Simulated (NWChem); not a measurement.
|  | SMILES | formula | geometry optimised at |
|---|---|---|---|
| A | Br | HBr | PBE0/def2-SVP |
| B | B(Br)(Br)Br | BBr3 | PBE0/def2-SVP |
| C | FC=C(F)F | C2HF3 | PBE0/def2-SVP |
| D | OCCO | C2H6O2 | PBE0/def2-SVP |

Question: Rank by dipole moment, lowest first, as NWChem gives it at B3LYP/aug-cc-pVTZ. Flexible species stand in one conformer each, which need not be the lowest.

Answer: B (0.00 D), A (0.84 D), C (1.21 D), D (2.56 D)
